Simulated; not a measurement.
# SnGe3O4: the cell at several levels of theory, part 2 of 2

The system is SnGe3O4, litharge host, a generated structure that needn't be the ground state.

Plane waves. The steps go on from the part before.

**3. r2SCAN+rVV10: cell and atoms**

The cell of step 2 is the starting point.

input.yaml reads:

```yaml
crystal:
  lattice:
    - [3.9790725105, 0.0, 0.0]
    - [0.0, 6.6697511157, 0.0]
    - [0.0, 0.0, 4.5403335353]
  atoms:
    - { symbol: Sn, position: [0.5, 0.0, 0.7365610475] }
    - { symbol: Ge, position: [0.0, 0.254586197, 0.2283569019] }
    - { symbol: O, position: [0.5, 0.2618531407, 0.0387063535] }
    - { symbol: O, position: [0.0, 0.0, -0.0178683068] }
    - { symbol: Ge, position: [0.5, 0.5, 0.7800602104] }
    - { symbol: Ge, position: [0.0, 0.745413803, 0.2283569019] }
    - { symbol: O, position: [0.5, 0.7381468593, 0.0387063535] }
    - { symbol: O, position: [0.0, 0.5, -0.0328794618] }
kpoints:
  mp_grid: { grid: [6, 4, 6] }
hamiltonian:
  xc: r2scan
  dispersion: rvv10
scf:
  occupations: { method: fermi_dirac, width: 0.02 }
relax:
  f_tol: 0.005
  cell: {}
```

Started as:

```console
$ dft run input.yaml --threads 4 --pin off --max-ram 6451MiB --backend cpu --events-out ev --progress --plain --runs-dir out
```

The program printed:

```text
Warning: RAYON_NUM_THREADS=4 ignored (pool sized by the plan → 4); use --threads N
Engine: dft, aarch64-unknown-linux-gnu
Pseudopotentials: kind: paw
Pseudopotential: Sn, paw, valence charge 14, recommended cutoff 500 eV (meta_gga), Sn.paw
Pseudopotential: Ge, paw, valence charge 14, recommended cutoff 500 eV (meta_gga), Ge.paw
Pseudopotential: O, paw, valence charge 6, recommended cutoff 500 eV (meta_gga), O.paw
Functional definition: r2SCAN+rVV10
  parameter k0 = 0.174
  parameter k1 = 0.065
  parameter a1 = 4.9479
  exchange = r2scan_x(k0 = k0, k1 = k1, a1 = a1)
  correlation = r2scan_c + rvv10(11.95, 0.0093)
Crystal: 8 atoms, lattice volume = 120.498 Å³
Basis set: ecut = 500 eV, 3063 PW (Γ), exchange–correlation on 144×240×160 points (64 copies of the dense FFT grid, shifted against one another)
Bands: 48, of which v1, the nominal top of the filled ones, is band 40 counted from 1 (39 counted from 0)
Symmetry: 4 space group operations
Space group: Pmm2 (ITA 25), of the structure as read, at distance tolerance 4.9e-5 Å
k-points: 48 of 144 (time reversal used)
Non-local potential: Sn, projectors of the file, l = 0: 2, l = 1: 2, l = 2: 2, l = 3: 2
Non-local potential: Ge, projectors of the file, l = 0: 2, l = 1: 2, l = 2: 3, l = 3: 1
Non-local potential: O, projectors of the file, l = 0: 2, l = 1: 2, l = 2: 1
PAW form: soft (Blöchl's): semilocal exchange-correlation on the pseudo side does not see the compensation charge
rVV10 density: all electrons in the spheres
PAW frozen core: Sn, regenerated for the run's functional (the file was generated under x = pbe(κ = 0.804, μ = 0.2195149727645171), c = pbe(β = 0.06672455060314922))
PAW frozen core: Ge, regenerated for the run's functional (the file was generated under x = pbe(κ = 0.804, μ = 0.2195149727645171), c = pbe(β = 0.06672455060314922))
PAW frozen core: O, regenerated for the run's functional (the file was generated under x = pbe(κ = 0.804, μ = 0.2195149727645171), c = pbe(β = 0.06672455060314922))
PAW one-centre angular grid: Sn, 590 points (default); XC on 249 of its mesh's 2787 points in the sphere
PAW one-centre angular grid: Ge, 590 points (default); XC on 160 Gauss nodes
PAW one-centre angular grid: O, 302 points (default); XC on 160 Gauss nodes
Initial density: superposition of atomic densities (neutral atoms: chi_scale 0, normalization atom), corrected by the library's trained network
Initial wavefunctions: pseudopotential atomic-orbital guess
Functional: x = r2scan, c = r2scan + rvv10(b = 11.95, C = 0.0093); τ floored in thin density (d = 2e-4 eV/Å³)
SCF iter   1: F=—  HF=-21213.718058 eV  |F-HF|=—  |Δ(HF+E_count)|=         —  Δρ=7.89e-3  dr2=4.95e-2  dr2_τ=1.89e-1  ethr=1.77e-3  ⟨swp⟩=6.2  Hψ=8925  notcnv=0  defer=2
preconditioner: auto → Resta (q_TF=auto, 2.548 Å⁻¹)  ε∞=3.1  [insulator: Δε(μ)=0.651 eV  Ē_g=20.713 eV  σ=0.020 eV  W_gap=1.00  n_scr=36 (ndim 8)  ℏωp=30.3 eV  f_vac=0.019  D(μ)=0.00/eV (n_scr^D=0)  ε∞_Penn≈3.1]
SCF iter   2: F=—  HF=-21213.880024 eV  |F-HF|=—  |Δ(HF+E_count)|=   1.62e-1  Δρ=4.73e-3  dr2=2.37e-2  dr2_τ=6.37e-4  ethr=6.18e-5  ⟨swp⟩=2.4  Hψ=4894  notcnv=0  defer=142
SCF iter   3: F=—  HF=-21213.878942 eV  |F-HF|=—  |Δ(HF+E_count)|=   1.08e-3  Δρ=2.67e-3  dr2=4.97e-3  dr2_τ=5.96e-4  ethr=2.97e-5  ⟨swp⟩=2.0  Hψ=3205  notcnv=0  defer=94
automatic band count: iteration 3 solves 47 bands in place of 48: the levels show a gap, and the empty bands left out lie too high to hold charge; the band table lists the bands solved (type scf.n_extra_bands for more)
SCF iter   4: F=—  HF=-21213.879294 eV  |F-HF|=—  |Δ(HF+E_count)|=   3.52e-4  Δρ=5.52e-4  dr2=2.56e-4  dr2_τ=6.04e-5  ethr=6.21e-6  ⟨swp⟩=2.9  Hψ=4252  notcnv=0  defer=94
SCF iter   5: F=—  HF=-21213.879235 eV  |F-HF|=—  |Δ(HF+E_count)|=   5.84e-5  Δρ=2.36e-4  dr2=5.62e-5  dr2_τ=3.98e-6  ethr=3.20e-7  ⟨swp⟩=2.0  Hψ=4082  notcnv=0  defer=94
SCF iter   6: F=—  HF=-21213.879240 eV  |F-HF|=—  |Δ(HF+E_count)|=   4.13e-6  Δρ=6.06e-5  dr2=4.41e-6  dr2_τ=3.24e-7  ethr=7.02e-8  ⟨swp⟩=2.0  Hψ=2992  notcnv=0  defer=94
SCF iter   7: F=—  HF=-21213.879241 eV  |F-HF|=—  |Δ(HF+E_count)|=   1.61e-6  Δρ=3.94e-5  dr2=1.71e-6  dr2_τ=1.62e-7  ethr=5.51e-9  ⟨swp⟩=2.0  Hψ=3038  notcnv=0  defer=94
SCF iter   8: F=-21213.879241 eV  HF=-21213.879241 eV  |F-HF|=7.17e-9  |Δ(HF+E_count)|=   2.06e-7  Δρ=9.30e-6  dr2=8.42e-8  dr2_τ=6.97e-9  ethr=1.25e-10  ⟨swp⟩=4.0  Hψ=8826  notcnv=0
SCF 1 converged in 8 iterations: F = -21213.879241 eV  dr2 = 8.42e-8
relax step   1: F+E_penalty+E_count = -21213.87924096 eV  Δ(F+E_penalty+E_count) = +0.000e0 eV  max|allowed force component| = 5.558e-1 eV/Å  Δτ_max = 0.0000 Å  P = -3.590 GPa  Ω = 120.498 Å³  (8 SCF iters, dr2 threshold 1.00e-7 eV, accepted)
Crystal: 8 atoms, lattice volume = 120.046 Å³
Basis set: ecut = 500 eV, 3051 PW (Γ), exchange–correlation on 144×240×160 points (64 copies of the dense FFT grid, shifted against one another)
rVV10 density: all electrons in the spheres
Initial density: handed on by an earlier stage of this run
Initial wavefunctions: those handed on with the density
iter 1 solved again at ethr=1.27e-5 eV; its pass at ethr=3.10e-3 eV (dr2=1.01e-2 eV) is discarded
SCF iter   1: F=—  HF=-21213.887500 eV  |F-HF|=—  |Δ(HF+E_count)|=         —  Δρ=3.46e-3  dr2=1.00e-2  dr2_τ=3.49e-2  ethr=1.27e-5  ⟨swp⟩=2.2  Hψ=12537  notcnv=0
automatic band count: iteration 1 solves 47 bands in place of 48: the levels show a gap, and the empty bands left out lie too high to hold charge; the band table lists the bands solved (type scf.n_extra_bands for more)
preconditioner: auto → Resta (q_TF=auto, 2.550 Å⁻¹)  ε∞=3.2  [insulator: Δε(μ)=0.779 eV  Ē_g=20.578 eV  σ=0.020 eV  W_gap=1.00  n_scr=36 (ndim 8)  ℏωp=30.3 eV  f_vac=0.016  D(μ)=0.00/eV (n_scr^D=0)  ε∞_Penn≈3.2]
SCF iter   2: F=—  HF=-21213.924756 eV  |F-HF|=—  |Δ(HF+E_count)|=   3.73e-2  Δρ=2.07e-3  dr2=3.80e-3  dr2_τ=1.12e-4  ethr=1.25e-5  ⟨swp⟩=2.9  Hψ=3957  notcnv=0
SCF iter   3: F=—  HF=-21213.924766 eV  |F-HF|=—  |Δ(HF+E_count)|=   1.01e-5  Δρ=9.99e-4  dr2=1.09e-3  dr2_τ=1.41e-4  ethr=4.75e-6  ⟨swp⟩=2.0  Hψ=3550  notcnv=0
SCF iter   4: F=—  HF=-21213.924494 eV  |F-HF|=—  |Δ(HF+E_count)|=   2.72e-4  Δρ=2.64e-4  dr2=7.09e-5  dr2_τ=1.21e-5  ethr=1.36e-6  ⟨swp⟩=2.0  Hψ=4097  notcnv=0
SCF iter   5: F=—  HF=-21213.924508 eV  |F-HF|=—  |Δ(HF+E_count)|=   1.40e-5  Δρ=1.33e-4  dr2=1.44e-5  dr2_τ=7.02e-7  ethr=8.86e-8  ⟨swp⟩=2.0  Hψ=3388  notcnv=0
SCF iter   6: F=—  HF=-21213.924511 eV  |F-HF|=—  |Δ(HF+E_count)|=   3.71e-6  Δρ=3.48e-5  dr2=1.28e-6  dr2_τ=1.54e-7  ethr=1.80e-8  ⟨swp⟩=2.0  Hψ=3386  notcnv=0
SCF iter   7: F=-21213.924511 eV  HF=-21213.924511 eV  |F-HF|=1.81e-7  |Δ(HF+E_count)|=   1.73e-7  Δρ=1.55e-5  dr2=2.59e-7  dr2_τ=3.09e-8  ethr=1.00e-9  ⟨swp⟩=5.0  Hψ=7422  notcnv=0
SCF 2 converged in 7 iterations: F = -21213.924511 eV  dr2 = 2.59e-7
relax step   2: F+E_penalty+E_count = -21213.92451098 eV  Δ(F+E_penalty+E_count) = -4.527e-2 eV  max|allowed force component| = 1.424e-1 eV/Å  Δτ_max = 0.0413 Å  P = -0.943 GPa  Ω = 120.046 Å³  energy of the carried Pulay correction = +1.835e-4 eV  (7 SCF iters, dr2 threshold 8.00e-7 eV, accepted)
Crystal: 8 atoms, lattice volume = 117.425 Å³
Basis set: ecut = 500 eV, 2965 PW (Γ), exchange–correlation on 144×240×160 points (64 copies of the dense FFT grid, shifted against one another)
rVV10 density: all electrons in the spheres
iter 1 solved again at ethr=7.32e-6 eV; its pass at ethr=3.10e-3 eV (dr2=5.85e-3 eV) is discarded
SCF iter   1: F=—  HF=-21213.908802 eV  |F-HF|=—  |Δ(HF+E_count)|=         —  Δρ=2.72e-3  dr2=5.91e-3  dr2_τ=2.42e-2  ethr=7.32e-6  ⟨swp⟩=2.2  Hψ=10861  notcnv=0
automatic band count: iteration 1 solves 47 bands in place of 48: the levels show a gap, and the empty bands left out lie too high to hold charge; the band table lists the bands solved (type scf.n_extra_bands for more)
preconditioner: auto → Resta (q_TF=auto, 2.559 Å⁻¹)  ε∞=3.2  [insulator: Δε(μ)=0.578 eV  Ē_g=20.612 eV  σ=0.020 eV  W_gap=1.00  n_scr=36 (ndim 8)  ℏωp=30.6 eV  f_vac=0.014  D(μ)=0.00/eV (n_scr^D=0)  ε∞_Penn≈3.2]
SCF iter   2: F=—  HF=-21213.931070 eV  |F-HF|=—  |Δ(HF+E_count)|=   2.23e-2  Δρ=1.45e-3  dr2=1.70e-3  dr2_τ=6.06e-5  ethr=7.32e-6  ⟨swp⟩=2.6  Hψ=3831  notcnv=0
SCF iter   3: F=—  HF=-21213.931078 eV  |F-HF|=—  |Δ(HF+E_count)|=   8.13e-6  Δρ=7.63e-4  dr2=5.93e-4  dr2_τ=8.14e-5  ethr=2.12e-6  ⟨swp⟩=2.0  Hψ=4128  notcnv=0
SCF iter   4: F=—  HF=-21213.930971 eV  |F-HF|=—  |Δ(HF+E_count)|=   1.07e-4  Δρ=1.42e-4  dr2=2.04e-5  dr2_τ=3.22e-6  ethr=7.41e-7  ⟨swp⟩=2.0  Hψ=3185  notcnv=0
SCF iter   5: F=—  HF=-21213.930987 eV  |F-HF|=—  |Δ(HF+E_count)|=   1.60e-5  Δρ=6.32e-5  dr2=4.26e-6  dr2_τ=2.53e-7  ethr=2.55e-8  ⟨swp⟩=2.0  Hψ=3065  notcnv=0
SCF iter   6: F=—  HF=-21213.930989 eV  |F-HF|=—  |Δ(HF+E_count)|=   2.16e-6  Δρ=4.44e-5  dr2=2.11e-6  dr2_τ=2.61e-7  ethr=5.33e-9  ⟨swp⟩=2.0  Hψ=3205  notcnv=0
SCF iter   7: F=-21213.930989 eV  HF=-21213.930989 eV  |F-HF|=4.37e-8  |Δ(HF+E_count)|=   1.57e-7  Δρ=9.51e-6  dr2=6.21e-8  dr2_τ=4.82e-9  ethr=1.00e-9  ⟨swp⟩=3.0  Hψ=8151  notcnv=0
SCF 3 converged in 7 iterations: F = -21213.930989 eV  dr2 = 6.21e-8
relax step   3: F+E_penalty+E_count = -21213.93098871 eV  Δ(F+E_penalty+E_count) = -6.478e-3 eV  max|allowed force component| = 1.169e-1 eV/Å  Δτ_max = 0.0274 Å  P = +0.239 GPa  Ω = 117.425 Å³  energy of the carried Pulay correction = +1.261e-3 eV  (7 SCF iters, dr2 threshold 8.00e-7 eV, accepted)
[... 12 lines left out ...]
relax step   4: F+E_penalty+E_count = -21213.93338622 eV  Δ(F+E_penalty+E_count) = -2.398e-3 eV  max|allowed force component| = 5.116e-2 eV/Å  Δτ_max = 0.0085 Å  P = -0.023 GPa  Ω = 118.311 Å³  energy of the carried Pulay correction = +8.941e-4 eV  (5 SCF iters, dr2 threshold 8.00e-7 eV, accepted)
[... 11 lines left out ...]
relax step   5: F+E_penalty+E_count = -21213.93389255 eV  Δ(F+E_penalty+E_count) = -5.063e-4 eV  max|allowed force component| = 1.752e-2 eV/Å  Δτ_max = 0.0022 Å  P = -0.035 GPa  Ω = 118.383 Å³  energy of the carried Pulay correction = +8.644e-4 eV  (5 SCF iters, dr2 threshold 1.64e-7 eV, accepted)
[... 13 lines left out ...]
relax step   6: F+E_penalty+E_count = -21213.93449624 eV  Δ(F+E_penalty+E_count) = -6.037e-4 eV  max|allowed force component| = 9.456e-3 eV/Å  Δτ_max = 0.0074 Å  P = -0.014 GPa  Ω = 118.489 Å³  energy of the carried Pulay correction = +8.205e-4 eV  (6 SCF iters, dr2 threshold 9.01e-8 eV, accepted)
[... 13 lines left out ...]
relax step   7: F+E_penalty+E_count = -21213.93453753 eV  Δ(F+E_penalty+E_count) = -4.129e-5 eV  max|allowed force component| = 3.879e-3 eV/Å  Δτ_max = 0.0030 Å  P = +0.004 GPa  Ω = 118.525 Å³  energy of the carried Pulay correction = +8.060e-4 eV  (7 SCF iters, dr2 threshold 5.59e-9 eV, accepted)
Basis set: ecut = 500 eV, 3001 PW (Γ), exchange–correlation on 144×216×160 points (64 copies of the dense FFT grid, shifted against one another)
rVV10 density: all electrons in the spheres
Initial wavefunctions: pseudopotential atomic-orbital guess (no wavefunctions were taken with the density)
iter 1 solved again at ethr=7.86e-8 eV; its pass at ethr=3.10e-3 eV (dr2=6.29e-5 eV) is discarded
SCF iter   1: F=—  HF=-21213.933715 eV  |F-HF|=—  |Δ(HF+E_count)|=         —  Δρ=6.75e-5  dr2=4.55e-7  dr2_τ=2.10e-6  ethr=7.86e-8  ⟨swp⟩=3.0  Hψ=14658  notcnv=0
preconditioner: auto → Resta (q_TF=auto, 2.555 Å⁻¹)  ε∞=3.1  [insulator: Δε(μ)=0.671 eV  Ē_g=20.899 eV  σ=0.020 eV  W_gap=1.00  n_scr=36 (ndim 8)  ℏωp=30.5 eV  f_vac=0.016  D(μ)=0.00/eV (n_scr^D=0)  ε∞_Penn≈3.1]
SCF iter   2: F=—  HF=-21213.933723 eV  |F-HF|=—  |Δ(HF+E_count)|=   7.33e-6  Δρ=3.48e-5  dr2=1.29e-7  dr2_τ=2.86e-7  ethr=5.69e-10  ⟨swp⟩=2.0  Hψ=4224  notcnv=0
SCF iter   3: F=—  HF=-21213.933724 eV  |F-HF|=—  |Δ(HF+E_count)|=   1.08e-6  Δρ=3.71e-6  dr2=3.30e-9  dr2_τ=2.94e-9  ethr=1.61e-10  ⟨swp⟩=2.0  Hψ=3274  notcnv=0
SCF iter   4: F=—  HF=-21213.933724 eV  |F-HF|=—  |Δ(HF+E_count)|=   8.57e-9  Δρ=8.69e-7  dr2=4.13e-10  dr2_τ=7.59e-11  ethr=4.13e-12  ⟨swp⟩=2.0  Hψ=4224  notcnv=0
SCF iter   5: F=—  HF=-21213.933724 eV  |F-HF|=—  |Δ(HF+E_count)|=  1.75e-10  Δρ=3.53e-7  dr2=8.97e-11  dr2_τ=1.41e-11  ethr=1.00e-12  ⟨swp⟩=5.0  Hψ=7792  notcnv=0
SCF iter   6: F=-21213.933724 eV  HF=-21213.933724 eV  |F-HF|=1.46e-11  |Δ(HF+E_count)|=  7.28e-12  Δρ=8.85e-8  dr2=7.57e-12  dr2_τ=1.23e-12  ethr=1.00e-12  ⟨swp⟩=4.1  Hψ=7104  notcnv=0
SCF 8 converged in 6 iterations: F = -21213.933724 eV  dr2 = 7.57e-12
relax step   8: F+E_penalty+E_count = -21213.93372361 eV  Δ(F+E_penalty+E_count) = +8.139e-4 eV  max|allowed force component| = 3.773e-3 eV/Å  Δτ_max = 0.0000 Å  P = +0.008 GPa  Ω = 118.525 Å³  stress off target by 1.37e-2 GPa  SCF on the basis re-selected at this cell (its energy is not comparable with the rows above)  (6 SCF iters)
basis re-selected at this cell: Δ(F+E_penalty+E_count) = +8.139e-4 eV, ΔP = +0.003 GPa vs the last step (what re-selecting the basis moved, of the pressure what is left beyond the Pulay correction that the steps carried, after the strain that the cell walked since its last selection, with what the two solves' SCF thresholds leave and, on support functions, any second-order correction that the steps lacked; it is no measure of the basis error at this ecutwfc). The dense FFT grid was sized anew with the basis: this SCF ran on 36×54×40 points, the steps before it on 36×60×40, so part of this shift can come from that change (see relax.cell in the input reference). This SCF's stress stands 1.37e-2 GPa from its target on what of the cell is left free (relax.cell.stress_tol is 5.00e-2 GPa) and its largest allowed force component is 3.77e-3 eV/Å (relax.f_tol is 5.00e-3 eV/Å): within both
SCF converged after 6 iterations
Free energy (F): -21213.933724 eV
Harris-Foulkes:  -21213.933724 eV  (|F-HF|=1.46e-11)
Internal energy: -21213.933724 eV  (E = F + TS)
E sigma→0 (E₀):  -21213.933724 eV
Fermi energy:    9.599923 eV
--- Per-component energies (eV) ---
  E_band       = -582.632468
  E_kinetic    = 1223.502500
  E_local      = -9621.685890  (includes V_loc(G=0)·N_el)
  E_nonlocal   = 1410.616791
  E_hartree    = 4279.370614
  E_xc         = -868.625659
  E_vxc        = -727.544016  (∫ρ·V_xc dr)
  E_paw        = -10892.663137  (= ΣΔE_a)
  E_vpaw       = -1470.907942  (= ΣTr[D̂ρ^β])
  E_aug_tail   = 0.003148  (compensation charges beyond the density's cutoff)
  E_vtau       = 44.641857  (kinetic-family band-sum trace: ∫τ·v_τ [+ j·A + Jᵃ·Aᵃ] dr)
  E_ewald      = -6741.802350
  E_core_change = -2.649741  (= ΣΔE_core)
  E_smearing   = -0.000000  (= −TS)
  E_closure    = 0.000000  (closes the sum)
  Σ components = -21213.933724   (vs F -21213.933724, Δ=0.00e0)
--- Forces (eV/Å), atoms counted from 1 ---
  atom   1  Sn    -0.00000000     0.00000000     0.00089606
  atom   2  Ge     0.00000000     0.00131014     0.00076031
  atom   3  O     -0.00000000     0.00057465    -0.00178914
  atom   4  O     -0.00000000     0.00000000    -0.00145228
  atom   5  Ge    -0.00000000     0.00000000    -0.00115727
  atom   6  Ge     0.00000000    -0.00131014     0.00076031
  atom   7  O      0.00000000    -0.00057465    -0.00178914
  atom   8  O     -0.00000000     0.00000000     0.00377274
  max |Σ_I F_I| component: 1.58e-6 eV/Å
--- Stress (GPa, compression-positive) ---
        0.013745       0.000000      -0.000000
        0.000000      -0.002609       0.000000
       -0.000000       0.000000       0.011896
  P = ⅓ Tr σ = 0.0077 GPa (0.077 kbar)
--- Relaxed structure (7 steps of the walk, 7 accepted, 1 SCFs on fresh bases) ---
  F+E_penalty+E_count = -21213.93372361 eV   max|allowed force component| = 3.773e-3 eV/Å   (the final SCF, on the basis selected at the relaxed cell)
  cell:  # Å, volume = 118.5246 Å³
    - [3.9617559142839958, 0.0, 0.0]
    - [0.0, 6.526445625384567, 0.0]
    - [0.0, 0.0, 4.583995437544909]
  atoms:
    - { symbol: Sn, position: [0.5, -2.539923701981803e-21, 0.7404867883355402] }
    - { symbol: Ge, position: [5.29391176238918e-36, 0.2541409221007363, 0.22401255184567972] }
    - { symbol: O, position: [0.5, 0.2619645227058501, 0.039254834407902735] }
    - { symbol: O, position: [-7.5627310891274e-37, -2.539923701981803e-21, -0.019938244931238792] }
    - { symbol: Ge, position: [0.5, 0.49999999999999994, 0.7855714288745576] }
    - { symbol: Ge, position: [-7.5627310891274e-37, 0.745859077899264, 0.22401255184567972] }
    - { symbol: O, position: [0.5, 0.73803547729415, 0.039254834407902735] }
    - { symbol: O, position: [-7.5627310891274e-37, 0.49999999999999994, -0.032654744686023966] }
```

Run time: 3.8 min. Hardware: 4 threads of Arm Neoverse N1, shared host; peak memory 0.9 GiB.

The steps:

| step | energy change (meV/atom) | largest force (eV/Å) | pressure (GPa) | volume (Å³/atom) |
| --- | --- | --- | --- | --- |
| 1 | 0.0 | 0.5558 | -3.59 | 15.062 |
| 2 | -5.7 | 0.1424 | -0.94 | 15.006 |
| 3 | -6.5 | 0.1169 | 0.24 | 14.678 |
| 4 | -6.8 | 0.0512 | -0.02 | 14.789 |
| 5 | -6.8 | 0.0175 | -0.03 | 14.798 |
| 6 | -6.9 | 0.0095 | -0.01 | 14.811 |
| 7 | -6.9 | 0.0039 | 0.00 | 14.816 |
| 8 | -6.8 | 0.0038 | 0.01 | 14.816 |

Step 8 solves the same cell on a plane-wave basis chosen anew, so the energy can jump there without a move.

The table lists every geometry solved, with passes on a fresh basis, whose energies don't compare exactly with the rows above.

|  | before | after | change |
| --- | --- | --- | --- |
| a (Å) | 3.979 | 3.962 | -0.44 % |
| b (Å) | 6.670 | 6.526 | -2.15 % |
| c (Å) | 4.540 | 4.584 | +0.96 % |
| volume (Å³/atom) | 15.062 | 14.816 | -1.64 % |
| shortest distance (Å) | 1.975 | 1.941 | -1.76 % |
| space group | Pmm2 | Pmm2 | same |

**4. Results**

What follows sums up all 2 parts.

```
       level  a (Å)  b (Å)  c (Å)  volume (Å³/atom)  space group  SCF geometries
  PBE-D3(BJ)  3.979  6.670  4.540            15.062         Pmm2              20
r2SCAN+rVV10  3.962  6.526  4.584            14.816         Pmm2               8
```

What this shows: The first relaxation changed the volume by -4.5 % from the start. The volume runs from r2SCAN+rVV10 (least) to PBE-D3(BJ) (most), a spread of 1.7 %, or 0.6 % in length if all axes shared it alike.
